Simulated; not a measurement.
# 8 HCl in a periodic box: molecular dynamics, part 2 of 2

Aim: see how the packed molecules move, order and perhaps react. The start is relaxed first. Runs: 290 steps of 0.5 fs under a Langevin thermostat at 500 K; 400 steps of 0.5 fs under a Langevin thermostat at 500 K. The molecules were packed at random to 1.187 g/cm³.

DFT PBE+D3(BJ), plane waves, PAW, scalar-relativistic, no spin polarisation.

## (7) Snapshots as a file

Positions (Å) and forces (eV/Å):

```xyz
16
Lattice="7.417 0.000 0.000 0.000 7.417 0.000 0.000 0.000 7.417" Properties=species:S:1:pos:R:3:forces:R:3 pbc="T T T" time_fs=24.0 T=354 dE=0.2700
Cl    1.306    2.291    3.748    0.187    0.556   -0.500
H     1.547    3.307    2.903   -0.132   -0.576    0.468
Cl    3.515   -0.182    6.100    0.006   -0.012   -0.172
H     3.692    0.741    6.986    0.010    0.049    0.196
Cl    7.674    6.114    4.787    0.026   -0.058   -0.073
H     6.440    5.735    4.630   -0.073   -0.036    0.039
Cl    6.414    2.944    6.830   -0.237    0.031    0.204
H     7.407    2.898    6.011    0.166    0.007   -0.259
Cl    4.506    1.231    2.057   -0.859    0.165    0.842
H     3.508    1.464    2.938    0.811   -0.195   -0.874
Cl    2.549    4.358    1.104   -0.541    0.629   -0.460
H     1.774    5.370    0.652    0.533   -0.724    0.609
Cl    0.583    7.264    0.862    0.143   -0.081   -0.543
H     0.865    7.115   -0.416   -0.241    0.158    0.467
Cl    4.351    4.453    4.126    0.163   -0.576    0.711
H     4.513    3.587    5.126    0.037    0.663   -0.655
16
Lattice="7.417 0.000 0.000 0.000 7.417 0.000 0.000 0.000 7.417" Properties=species:S:1:pos:R:3:forces:R:3 pbc="T T T" time_fs=48.5 T=414 dE=0.3934
Cl    1.321    2.371    3.796    0.112    0.398   -0.697
H     1.376    3.288    2.821    0.035   -0.442    0.564
Cl    3.499   -0.336    6.153    0.051   -0.049   -0.313
H     3.504    0.449    7.170    0.079    0.211    0.336
Cl    7.773    6.095    4.811    0.087    0.047    0.045
H     6.512    5.826    4.790   -0.207   -0.106   -0.030
Cl    6.441    2.882    6.798   -1.403    0.281    1.113
H     7.396    2.682    6.033    1.360   -0.164   -1.184
Cl    4.508    1.307    2.020   -0.843    0.168    0.428
H     3.364    1.623    2.635    0.724   -0.252   -0.396
Cl    2.506    4.418    1.013    0.133   -0.459    0.077
H     1.658    5.359    0.751   -0.236    0.322   -0.056
Cl    0.604    7.367    0.945   -0.177    0.271   -1.013
H     0.487    7.596   -0.368    0.070   -0.312    1.052
Cl    4.264    4.530    4.037    0.122   -0.767    0.336
H     4.249    3.317    4.567    0.094    0.851   -0.263
16
Lattice="7.417 0.000 0.000 0.000 7.417 0.000 0.000 0.000 7.417" Properties=species:S:1:pos:R:3:forces:R:3 pbc="T T T" time_fs=72.5 T=360 dE=0.4650
Cl    1.338    2.416    3.787   -0.050    0.227   -0.382
H     1.226    3.343    2.857    0.130   -0.270    0.312
Cl    3.499   -0.397    6.276    0.261    0.303    0.300
H     3.735   -0.060    7.518   -0.036    0.028   -0.303
Cl    7.885    6.062    4.844    0.249    0.021    0.004
H     6.626    5.981    5.062   -0.450   -0.080   -0.051
Cl    6.458    2.915    6.801   -0.970    0.030    1.271
H     7.128    2.850    5.751    0.985   -0.020   -1.385
Cl    4.533    1.350    2.051   -1.183    0.241    0.314
H     3.287    1.737    2.396    1.108   -0.338   -0.220
Cl    2.461    4.455    0.883   -0.128   -0.200    0.143
H     1.630    5.460    0.889   -0.005    0.008   -0.132
Cl    0.609    7.451    1.059   -0.260    0.113    0.013
H    -0.046    7.807   -0.008    0.176   -0.052    0.112
Cl    4.253    4.623    4.001    0.451   -0.837    0.318
H     4.626    3.478    4.558   -0.279    0.825   -0.312
16
Lattice="7.417 0.000 0.000 0.000 7.417 0.000 0.000 0.000 7.417" Properties=species:S:1:pos:R:3:forces:R:3 pbc="T T T" time_fs=96.5 T=483 dE=0.5907
Cl    1.361    2.405    3.710   -0.182    0.852   -0.768
H     1.239    3.380    2.790    0.174   -0.815    0.780
Cl    3.590   -0.430    6.351    0.439    0.036    1.098
H     3.796   -0.800    7.619   -0.197    0.386   -1.109
Cl    8.012    6.039    4.919    0.344   -0.192    0.018
H     6.849    6.560    4.906   -0.532    0.120   -0.108
Cl    6.396    2.915    6.672   -1.402   -0.525    1.451
H     7.190    3.225    5.776    1.378    0.511   -1.503
Cl    4.525    1.276    2.142   -0.063    0.059   -0.010
H     3.428    1.976    2.150    0.134   -0.157    0.099
Cl    2.413    4.482    0.772   -0.654    0.198    0.100
H     1.454    5.411    0.662    0.562   -0.425    0.074
Cl    0.587    7.417    1.138   -0.316    0.031   -0.145
H    -0.211    7.624    0.131    0.190    0.013    0.158
Cl    4.293    4.694    4.000    0.089   -0.064   -0.229
H     4.688    3.828    4.874    0.035   -0.029    0.092
16
Lattice="7.417 0.000 0.000 0.000 7.417 0.000 0.000 0.000 7.417" Properties=species:S:1:pos:R:3:forces:R:3 pbc="T T T" time_fs=121.0 T=555 dE=0.9044
Cl    1.415    2.433    3.619   -0.273    1.291   -0.864
H     1.252    3.504    2.790    0.210   -1.240    0.995
Cl    3.740   -0.457    6.361    0.221    0.456   -0.098
H     4.024   -1.209    7.364    0.040   -0.029    0.193
Cl    8.166    6.003    5.023   -0.236    0.213   -0.257
H     7.416    6.921    4.492    0.043   -0.213    0.093
Cl    6.297    2.991    6.532   -2.424   -0.603    0.560
H     7.500    3.144    6.380    2.508    0.462   -0.424
Cl    4.463    1.193    2.248   -0.386    0.495   -0.119
H     3.545    2.137    2.146    0.516   -0.639    0.202
Cl    2.406    4.463    0.742   -0.692    0.612   -0.027
H     1.646    5.582    0.618    0.512   -0.751    0.079
Cl    0.569    7.397    1.190   -0.894    0.832   -0.933
H    -0.167    8.105    0.290    0.776   -0.834    0.944
Cl    4.386    4.664    4.009   -0.128    0.009   -0.634
H     4.844    4.496    5.190    0.208   -0.063    0.292
16
Lattice="7.417 0.000 0.000 0.000 7.417 0.000 0.000 0.000 7.417" Properties=species:S:1:pos:R:3:forces:R:3 pbc="T T T" time_fs=145.0 T=595 dE=0.8658
Cl    1.405    2.477    3.522   -0.390    0.490   -0.002
H     0.661    3.474    3.105    0.349   -0.437    0.228
Cl    3.983   -0.414    6.316   -0.015    0.460    0.047
H     4.651   -1.191    7.087    0.100   -0.147    0.199
Cl    8.284    6.034    4.994   -0.399    0.343   -0.511
H     7.690    6.801    4.110    0.267   -0.271    0.370
Cl    6.299    2.989    6.455   -0.866   -0.659    0.062
H     7.405    3.541    6.690    1.062    0.475    0.228
Cl    4.360    1.135    2.306   -0.192    0.429    0.014
H     3.596    2.205    2.301    0.310   -0.509    0.045
Cl    2.425    4.427    0.808   -0.232    0.485   -0.157
H     2.073    5.692    0.698    0.180   -0.519   -0.029
Cl    0.530    7.457    1.185   -1.062    0.864   -0.502
H    -0.361    8.309    0.622    0.909   -0.813    0.451
Cl    4.516    4.620    4.144    0.903    0.703    0.143
H     5.402    5.460    4.705   -0.926   -0.892   -0.587
```

On run 1: Against a set 500 K the second half averages 481 K, going from 360 to 595 K over that half. Over the second half H atoms stand 1.1 Å (root mean square) from where they began, and the farthest move is 2.1 Å.

## (8) Run 2

400 steps of 0.5 fs under a Langevin thermostat at 500 K, starting from the last frame of an earlier run, with new velocities.

File input.yaml:

```yaml
accuracy: low
crystal:
  lattice:
    - [7.41686, 0.0, 0.0]
    - [0.0, 7.41686, 0.0]
    - [0.0, 0.0, 7.41686]
  atoms:
    - { symbol: Cl, position: [0.1894393, 0.33400638, 0.47488974] }
    - { symbol: H, position: [0.08906453, 0.46837396, 0.41865054] }
    - { symbol: Cl, position: [0.53703963, -0.05581911, 0.85159209] }
    - { symbol: H, position: [0.62706938, -0.1605653, 0.95555451] }
    - { symbol: Cl, position: [1.11697169, 0.81357974, 0.67327176] }
    - { symbol: H, position: [1.03675962, 0.91703006, 0.55415195] }
    - { symbol: Cl, position: [0.84930252, 0.40304607, 0.87026235] }
    - { symbol: H, position: [0.99837253, 0.47738748, 0.90202898] }
    - { symbol: Cl, position: [0.58788081, 0.15296696, 0.310931] }
    - { symbol: H, position: [0.4848395, 0.29732592, 0.31022159] }
    - { symbol: Cl, position: [0.32689964, 0.5968483, 0.10887445] }
    - { symbol: H, position: [0.2794893, 0.76750682, 0.0940687] }
    - { symbol: Cl, position: [0.0715305, 1.00545695, 0.15980019] }
    - { symbol: H, position: [-0.04867097, 1.12031613, 0.08390609] }
    - { symbol: Cl, position: [0.60891505, 0.62284736, 0.55877011] }
    - { symbol: H, position: [0.72840087, 0.73620625, 0.63439233] }
basis:
  ecutwfc: 420.0
kpoints:
  mp_grid: { grid: [1, 1, 1] }
hamiltonian:
  xc: pbe
  dispersion: d3bj
scf:
  occupations: { method: fermi_dirac, width: 0.05 }
  lower_state_search: "off"
md:
  timestep: 0.5
  n_steps: 400
  ensemble: nvt_langevin
  temperature: 500.0
  initial_velocities: maxwell_boltzmann
  seed: 707231
  friction: 0.02
```

Command:

```console
$ dft run input.yaml --threads 1 --pin off --max-ram 3072MiB --backend cpu --events-out ev --progress --plain --runs-dir out
```

The program printed, shortened:

```text
Warning: md: disabling space-group detection — thermal motion breaks the input geometry's symmetry, so no spatial operation reduces the k-mesh or symmetrises the density; time reversal is kept, so that k and −k are solved as one point where they differ and the mesh holds both, and exact [...]
Warning: RAYON_NUM_THREADS=1 ignored (pool sized by the plan → 1); use --threads N
[...]
[... 4 set-up lines as earlier in the session ...]
[...]
Crystal: 16 atoms, lattice volume = 408.000 Å³
Basis set: ecut = 420 eV, 8025 PW (Γ), exchange–correlation on 100×100×100 points (8 copies of the dense FFT grid, shifted against one another)
Bands: 48, of which v1, the nominal top of the filled ones, is band 32 counted from 1 (31 counted from 0)
[... 1 set-up line as earlier in the session ...]
k-points: 1
[...]
SCF iter   1: F=—  HF=-8770.759723 eV  |F-HF|=—  |Δ(HF+E_count)|=         —  Δρ=1.43e-3  dr2=9.85e-3  ethr=1.77e-3  ⟨swp⟩=6.0  Hψ=216  notcnv=0  defer=3
[...]
md step     0: t =     0.00 fs  T =   468.8 K  F+E_penalty+E_count = -8770.75706788 eV  E_kin = 0.969450 eV  (7 SCF iters)
[...]
md step     2: t =     1.00 fs  T =   376.9 K  F+E_penalty+E_count = -8770.71626730 eV  E_kin = 0.779509 eV  (6 SCF iters)
[...]
md step     4: t =     2.00 fs  T =   330.1 K  F+E_penalty+E_count = -8770.61230474 eV  E_kin = 0.682728 eV  (6 SCF iters)
[...]
md step     6: t =     3.00 fs  T =   325.0 K  F+E_penalty+E_count = -8770.55830164 eV  E_kin = 0.672174 eV  (4 SCF iters)
[...]
md step     8: t =     4.00 fs  T =   376.7 K  F+E_penalty+E_count = -8770.59930548 eV  E_kin = 0.779155 eV  (5 SCF iters)
md step     9: t =     4.50 fs  T =   391.6 K  F+E_penalty+E_count = -8770.65675962 eV  E_kin = 0.809938 eV  (5 SCF iters)
md step    10: t =     5.00 fs  T =   418.7 K  F+E_penalty+E_count = -8770.72658516 eV  E_kin = 0.866036 eV  (6 SCF iters)
```

## (9) The log goes on: dynamics from the last frame of the run before

The log, continued, shortened:

```text
md step    11: t =     5.50 fs  T =   452.0 K  F+E_penalty+E_count = -8770.78966075 eV  E_kin = 0.934724 eV  (5 SCF iters)
[...]
md step    27: t =    13.50 fs  T =   374.9 K  F+E_penalty+E_count = -8770.76564740 eV  E_kin = 0.775344 eV  (4 SCF iters)
[...]
md step    43: t =    21.50 fs  T =   314.6 K  F+E_penalty+E_count = -8770.70766331 eV  E_kin = 0.650697 eV  (4 SCF iters)
[...]
md step    59: t =    29.50 fs  T =   524.7 K  F+E_penalty+E_count = -8770.81785661 eV  E_kin = 1.085193 eV  (5 SCF iters)
[...]
md step   399: t =   199.50 fs  T =   372.5 K  F+E_penalty+E_count = -8770.79478274 eV  E_kin = 0.770337 eV  (5 SCF iters)
[...]
md step   400: t =   200.00 fs  T =   365.3 K  F+E_penalty+E_count = -8770.76978366 eV  E_kin = 0.755479 eV  (6 SCF iters)
SCF converged after 6 iterations
Free energy (F): -8770.769784 eV
[...]
E sigma→0 (E₀):  -8770.769784 eV
Fermi energy:    -0.196418 eV
[...]
--- Forces (eV/Å), atoms counted from 1 ---
  atom   1  Cl     0.09504957     0.33823722    -0.20997427
  atom   2  H     -0.07738262     0.10341968     0.18062163
  atom   3  Cl    -0.26126239     0.01720530     0.21580623
  atom   4  H      0.35250443     0.06173877     0.05971089
  atom   5  Cl    -0.05961455    -1.16778363     0.60402204
  atom   6  H     -0.03459505     0.75885005    -0.29842417
  atom   7  Cl     0.18941859     0.58515702    -1.47297482
  atom   8  H     -0.01077048    -0.43847680     1.44818344
[...]
--- MD trajectory: 400 steps, t = 0.0 → 200.0 fs ---
  final state: T = 365.3 K   F+E_penalty+E_count = -8770.76978366 eV   E_kin = 0.755479 eV
```

It took 11 min on 1 thread of Intel Xeon Platinum 8488C (Sapphire Rapids), shared host; peak memory 0.48 GiB.

## (10) What the atoms did

The trajectory, every 29 steps (energies from step 0); msd is the mean square displacement from the start, the centre of mass held:

| time (fs) | T (K) | potential energy change (meV/atom) | msd H (Å²) | msd Cl (Å²) |
| --- | --- | --- | --- | --- |
| 0.0 | 469 | 0.0 | 0.000 | 0.000 |
| 14.5 | 354 | 2.2 | 0.122 | 0.004 |
| 29.0 | 499 | -1.4 | 0.379 | 0.014 |
| 43.5 | 577 | -5.4 | 0.645 | 0.033 |
| 58.0 | 582 | 8.2 | 1.104 | 0.063 |
| 72.5 | 567 | -8.3 | 1.542 | 0.104 |
| 87.0 | 496 | 1.8 | 2.089 | 0.145 |
| 101.5 | 326 | 13.2 | 2.780 | 0.177 |
| 116.0 | 510 | 3.7 | 3.305 | 0.202 |
| 130.5 | 387 | -0.2 | 3.430 | 0.232 |
| 145.0 | 384 | -10.6 | 3.671 | 0.263 |
| 159.5 | 371 | 7.0 | 3.645 | 0.300 |
| 174.0 | 410 | 2.7 | 3.478 | 0.328 |
| 188.5 | 503 | -5.9 | 3.294 | 0.355 |
| 200.0 | 365 | -0.8 | 3.331 | 0.370 |

time (fs), T (K) and a bar:
```
      0.0        469 ###############
      8.5        331 
     17.5        391 #######
     26.0        369 ####
     35.0        538 #######################
     43.5        577 ###########################
     52.0        507 ###################
     61.0        608 ##############################
     69.5        515 ####################
     78.5        492 ##################
     87.0        496 ##################
     95.5        387 ######
    104.5        461 ##############
    113.0        386 ######
    121.5        456 ##############
    130.5        387 ######
    139.0        435 ############
    148.0        387 ######
    156.5        412 #########
    165.0        327 
    174.0        410 #########
    182.5        462 ##############
    191.5        519 ####################
    200.0        365 ####
```

Pair distribution over the second half of the run:

| r (Å) | g Cl–Cl | g Cl–H | g H–H |
| --- | --- | --- | --- |
| 0.68 | 0.00 | 0.00 | 0.00 |
| 0.84 | 0.00 | 0.00 | 0.00 |
| 1.00 | 0.00 | 0.00 | 0.00 |
| 1.16 | 0.00 | 2.55 | 0.00 |
| 1.32 | 0.00 | 11.88 | 0.00 |
| 1.48 | 0.00 | 0.58 | 0.00 |
| 1.64 | 0.00 | 0.00 | 0.00 |
| 1.80 | 0.00 | 0.00 | 0.00 |
| 1.96 | 0.00 | 0.05 | 0.12 |
| 2.12 | 0.00 | 0.34 | 0.53 |
| 2.28 | 0.00 | 0.70 | 0.56 |
| 2.44 | 0.00 | 0.54 | 0.73 |
| 2.60 | 0.00 | 0.65 | 0.97 |
| 2.76 | 0.00 | 0.32 | 0.97 |
| 2.92 | 0.00 | 0.70 | 1.98 |
| 3.08 | 0.36 | 0.67 | 1.79 |
| 3.24 | 0.41 | 0.89 | 1.38 |
| 3.40 | 0.99 | 1.18 | 0.97 |
| 3.56 | 1.82 | 0.98 | 0.99 |

First peaks of g(r) (not always the tallest), and, where a minimum follows, the mean number of second-named atoms round a first-named one up to the next minimum:

| pair | peak (Å) | height | minimum (Å) | neighbours |
| --- | --- | --- | --- | --- |
| Cl–H | 1.32 | 11.9 | 1.56 | 1.0 |
| H–H | 3.00 | 2.0 | - | - |

## (11) Snapshots as a file

Extended XYZ, with forces in eV/Å:

```xyz
16
Lattice="7.417 0.000 0.000 0.000 7.417 0.000 0.000 0.000 7.417" Properties=species:S:1:pos:R:3:forces:R:3 pbc="T T T" time_fs=33.5 T=510 dE=0.0213
Cl    1.412    2.423    3.603   -0.128   -0.488    0.831
H     1.343    3.356    2.741    0.088    0.510   -0.554
Cl    3.994   -0.375    6.495    0.417   -0.354    1.043
H     4.336   -0.980    7.637   -0.312    0.531   -0.993
Cl    8.331    6.060    5.021   -0.776    0.615   -1.204
H     7.625    6.565    3.994    0.703   -0.513    1.046
Cl    6.325    3.069    6.450    1.334    0.075    0.390
H     7.626    3.300    6.689   -1.205   -0.228   -0.235
Cl    4.306    1.085    2.320   -0.052    0.145    0.389
H     3.483    1.559    3.235    0.205   -0.149   -0.445
Cl    2.458    4.257    0.694    1.567   -2.097    0.626
H     1.690    5.153    0.383   -1.654    2.120   -0.620
Cl    0.644    7.517    1.073   -0.486    0.249   -0.643
H    -0.078    8.003    0.075    0.361   -0.276    0.588
Cl    4.507    4.734    4.021    0.710    0.921    0.129
H     5.200    5.786    4.482   -0.771   -1.063   -0.349
16
Lattice="7.417 0.000 0.000 0.000 7.417 0.000 0.000 0.000 7.417" Properties=species:S:1:pos:R:3:forces:R:3 pbc="T T T" time_fs=66.5 T=661 dE=-0.0346
Cl    1.434    2.234    3.643    1.011    0.714   -0.834
H     2.379    2.756    2.796   -1.356   -0.419    0.949
Cl    4.170   -0.223    6.581    0.088   -0.059    0.064
H     3.823   -0.860    7.656    0.123    0.083   -0.116
Cl    8.383    6.093    5.048   -0.034   -0.138   -0.033
H     8.000    6.636    3.941   -0.073    0.069    0.068
Cl    6.161    3.255    6.624    1.400   -0.618    0.317
H     7.392    2.777    6.900   -1.344    0.560   -0.243
Cl    4.345    1.140    2.349    0.926   -0.147   -0.800
H     3.526    1.326    3.292   -0.589   -0.048    0.857
Cl    2.439    4.120    0.634   -0.035    0.482    0.085
H     1.953    5.310    0.917    0.037   -0.437    0.002
Cl    0.835    7.607    0.977   -0.099   -0.221   -0.338
H     0.604    7.053   -0.191   -0.021    0.212    0.201
Cl    4.442    4.848    3.955    0.534    0.531    1.200
H     4.832    5.403    5.141   -0.570   -0.564   -1.379
16
Lattice="7.417 0.000 0.000 0.000 7.417 0.000 0.000 0.000 7.417" Properties=species:S:1:pos:R:3:forces:R:3 pbc="T T T" time_fs=100.0 T=342 dE=0.2130
Cl    1.542    2.108    3.660    0.243    1.361    0.410
H     2.262    3.243    3.786   -0.554   -1.148   -0.122
Cl    4.299   -0.198    6.567    1.272    0.248   -1.298
H     3.445   -0.409    7.445   -1.171   -0.262    1.313
Cl    8.376    6.120    5.069    0.477   -2.078    0.909
H     8.047    7.188    4.562   -0.556    1.965   -0.961
Cl    6.093    3.312    6.804    0.336   -0.369   -0.050
H     6.919    2.304    6.697   -0.263    0.353    0.140
Cl    4.294    1.198    2.412    0.520   -0.088   -0.003
H     4.269    0.900    3.670   -0.038    0.031   -0.127
Cl    2.419    4.013    0.696   -2.042    0.799    1.078
H     1.232    4.410    1.338    2.094   -0.711   -1.203
Cl    1.073    7.623    0.820   -0.148    0.479    0.777
H     1.213    7.102   -0.333   -0.087   -0.446   -0.790
Cl    4.480    4.945    3.915    0.060   -0.442   -0.503
H     3.863    5.574    4.843   -0.143    0.308    0.431
16
Lattice="7.417 0.000 0.000 0.000 7.417 0.000 0.000 0.000 7.417" Properties=species:S:1:pos:R:3:forces:R:3 pbc="T T T" time_fs=133.5 T=380 dE=-0.0875
Cl    1.600    2.150    3.721   -0.244    0.524    0.903
H     2.124    2.846    4.713   -0.228   -0.470   -0.601
Cl    4.501   -0.127    6.513    0.050   -0.055   -0.094
H     3.568   -0.204    7.403   -0.101    0.055    0.155
Cl    8.266    6.177    4.987   -0.179   -0.132    0.135
H     8.195    7.440    4.699    0.165    0.185   -0.117
Cl    6.034    3.212    6.933    0.788   -0.793    0.175
H     6.746    2.126    7.238   -0.590    0.806   -0.143
Cl    4.316    1.266    2.559    1.328   -0.893    0.455
H     5.212    0.443    3.126   -0.882    0.727   -0.645
Cl    2.438    3.984    0.795   -0.114    0.139   -0.237
H     1.266    4.148    0.258    0.101   -0.060    0.145
Cl    1.177    7.653    0.776   -0.263   -0.100   -0.383
H     0.800    6.971   -0.294    0.151    0.186    0.357
Cl    4.538    5.090    3.893    0.775   -0.838   -0.841
H     3.739    5.751    4.599   -0.756    0.720    0.737
16
Lattice="7.417 0.000 0.000 0.000 7.417 0.000 0.000 0.000 7.417" Properties=species:S:1:pos:R:3:forces:R:3 pbc="T T T" time_fs=166.5 T=377 dE=0.0347
Cl    1.543    2.043    3.790   -0.050   -0.070   -1.637
H     1.526    2.137    5.025   -0.077    0.207    1.821
Cl    4.669   -0.203    6.498    0.072    0.140    0.406
H     3.826   -0.086    7.481   -0.235   -0.042   -0.279
Cl    8.198    6.241    5.028    0.420    0.397   -0.481
H     8.959    7.128    4.371   -0.638   -0.521    0.484
Cl    5.958    3.114    6.867    0.576   -0.598    0.550
H     6.455    2.188    7.680   -0.351    0.690   -0.575
Cl    4.490    1.299    2.609    0.255   -0.321   -0.422
H     4.772    0.308    1.809    0.086    0.285    0.418
Cl    2.458    3.953    0.756    1.306   -0.273    0.752
H     1.430    4.196    0.097   -1.306    0.319   -0.790
Cl    1.261    7.641    0.741    0.108    0.430    0.638
H     0.788    7.112   -0.330   -0.117   -0.282   -0.592
Cl    4.498    5.234    3.858    0.000   -0.318   -0.338
H     4.247    6.255    4.613   -0.050   -0.042    0.042
16
Lattice="7.417 0.000 0.000 0.000 7.417 0.000 0.000 0.000 7.417" Properties=species:S:1:pos:R:3:forces:R:3 pbc="T T T" time_fs=200.0 T=365 dE=-0.0127
Cl    1.407    1.841    3.753    0.095    0.338   -0.210
H     1.141    2.555    4.789   -0.077    0.103    0.181
Cl    4.705   -0.279    6.567   -0.261    0.017    0.216
H     3.512   -0.690    6.900    0.352    0.062    0.060
Cl    8.210    6.282    4.952   -0.060   -1.168    0.604
H     8.047    7.448    4.455   -0.035    0.759   -0.298
Cl    6.034    3.060    6.736    0.189    0.585   -1.473
H     5.999    2.664    7.918   -0.011   -0.439    1.448
Cl    4.673    1.293    2.532    0.148    0.302    0.020
H     5.094    0.884    1.382   -0.083   -0.282   -0.124
Cl    2.544    4.007    0.776    1.070   -0.162    0.223
H     1.372    4.273    0.411   -1.089    0.208   -0.290
Cl    1.414    7.684    0.802    0.083    0.530    0.874
H     1.273    7.061   -0.291   -0.330   -0.497   -1.007
Cl    4.351    5.325    3.780   -0.167    0.286    0.034
H     4.126    6.521    4.278    0.174   -0.642   -0.256
```

Reading of run 2. Against a set 500 K the second half averages 413 K with a spread of 53 K (in equilibrium 16 atoms would scatter by about 102 K, over a far longer run). Over the second half H atoms stand 1.8 Å (root mean square) from where they began, and the farthest move is 2.6 Å.

## (12) Summary of results

This closing draws on all 2 parts.

```
                                    quantity                                    value
                     relaxation of the start                 12 moves, 1.747 eV lower
                               run 1: length                      290 steps of 0.5 fs
     run 1: temperature, first and last step                            469 and 595 K
             run 1: temperature, second half            mean 481 K, from 317 to 705 K
        run 1: potential energy, second half  +49 meV/atom from this run's first step
run 1: mean square displacement, second half                       H 1.1, Cl 0.142 Å²
                               run 2: length                      400 steps of 0.5 fs
     run 2: temperature, first and last step                            469 and 365 K
             run 2: temperature, second half            mean 413 K, from 296 to 572 K
        run 2: potential energy, second half   +1 meV/atom from this run's first step
run 2: mean square displacement, second half                       H 3.4, Cl 0.275 Å²
```

In words: Mean temperatures of the second halves: 481 K, 413 K. In the last run: over the second half H atoms stand 1.8 Å (root mean square) from where they began, and the farthest move is 2.6 Å. Averages from a run of 200 fs with 16 atoms are rough. The nuclei move classically, without zero-point motion, which matters most for hydrogen. The settings are cheap ones for dynamics (low accuracy level or one k-point).
